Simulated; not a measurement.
What does this script print? It uses an electronic-structure code, Python API.

Script `fh3osisn.py`:
```python
"""Minimum-energy structure of FH3OSiSn."""

import dft as az
from ase import Atoms
import numpy as np

atoms = Atoms(["F", "Si", "O", "Sn", "H", "H", "H"], positions=[
    [0.1327, -1.3737, 2.093],
    [0.7303, -0.7926, 0.6206],
    [-0.4429, -0.9515, -0.6411],
    [-0.4687, 1.0555, -0.4946],
    [2.0677, -1.2367, 0.1614],
    [-2.1159, 1.4763, 0.1544],
    [0.158, 1.7548, -1.9396],
])
geometry = az.Crystal.molecule_from_ase(atoms)

model = (
    geometry.calculation()
    .basis(gaussian="def2-SVP")  # atom-centred Gaussian functions
    .functional("pbe")  # level of theory
)
symbols = [site.symbol for site in geometry.cartesian_sites]
start = np.array([site.position_ang for site in geometry.cartesian_sites], dtype=float)
report = model.relax(force_tolerance=0.02).run(threads=1).report
end = np.array(report["positions_ang"])

print(f"E = {report['free_energy_ev']:.6f} eV = {report['free_energy_ev'] / 27.211386246:.7f} Ha")
print("converged:", report["converged"], " doubts:", report["published_state_doubts"] or "none")

print("bond        before    after (A)")
for i, j in [(0, 1), (1, 2), (1, 3), (1, 4), (2, 3), (3, 5), (3, 6)]:
    d0, d1 = (np.linalg.norm(xyz[i] - xyz[j]) for xyz in (start, end))
    print(f"{symbols[i]}{i}-{symbols[j]}{j}".ljust(10), f"{d0:8.4f} {d1:8.4f}")
for i, j, k in [(0, 1, 2), (0, 1, 3), (0, 1, 4), (2, 1, 3), (2, 1, 4), (3, 1, 4), (1, 2, 3), (1, 3, 2)]:
    u, v = end[i] - end[j], end[k] - end[j]
    print(f"angle {symbols[i]}{i}-{symbols[j]}{j}-{symbols[k]}{k}: {np.degrees(np.arccos(np.clip(u @ v / np.linalg.norm(u) / np.linalg.norm(v), -1, 1))):.2f} deg")

charges = report["charge_distribution"]
print("dipole moment", round(4.803205 * float(np.linalg.norm(charges["dipole_moment_e_ang"])), 3), "D")
print("Mulliken:", [(s, round(q, 3)) for s, q in zip(symbols, charges["mulliken_charges_e"])])
with open("fh3osisn_opt.xyz", "w") as handle:
    handle.write(f"{len(symbols)}\nrelaxed FH3OSiSn\n")
    handle.writelines(f"{s:2s} {x:11.6f} {y:11.6f} {z:11.6f}\n" for s, (x, y, z) in zip(symbols, end))
```

```console
$ python fh3osisn.py
E = -18507.927875 eV = -680.1538043 Ha
converged: True  doubts: none
bond        before    after (A)
F0-Si1       1.6920   1.6318
Si1-O2       1.7302   1.6282
Si1-Sn3      2.4692   2.5089
Si1-H4       1.4821   1.4964
O2-Sn3       2.0125   2.2473
Sn3-H5       1.8198   1.7374
Sn3-H6       1.7233   1.7394
angle F0-Si1-O2: 119.03 deg
angle F0-Si1-Sn3: 119.30 deg
angle F0-Si1-H4: 105.53 deg
angle O2-Si1-Sn3: 61.52 deg
angle O2-Si1-H4: 121.69 deg
angle Sn3-Si1-H4: 125.14 deg
angle Si1-O2-Sn3: 78.92 deg
angle Si1-Sn3-O2: 39.56 deg
dipole moment 2.256 D
Mulliken: [('F', -0.279), ('Si', 0.65), ('O', -0.467), ('Sn', 0.271), ('H', -0.057), ('H', -0.055), ('H', -0.064)]
```

File `fh3osisn_opt.xyz` afterwards:
```text
7
relaxed FH3OSiSn
F     0.263613   -1.407398    2.041269
Si    0.659111   -0.894108    0.543671
O    -0.436201   -1.030534   -0.653230
Sn   -0.396050    1.196656   -0.356225
H     2.089204   -1.289512    0.349241
H    -2.060435    1.561527   -0.016658
H    -0.058042    1.795469   -1.953969
```

Caveats:
- Total energies depend on the basis set; only differences at equal settings carry meaning.
- The end point is the stationary point reached from this start; no frequency run checks that it is a minimum, and the basis set is modest.
- def2 sets replace the cores of elements past krypton by effective core potentials.
- Finished in 27 s on 1 thread of Arm Neoverse V2, with other jobs on the host, peak memory 0.22 GiB.

(Lines on the test bed's own set-up are left out of the output.)
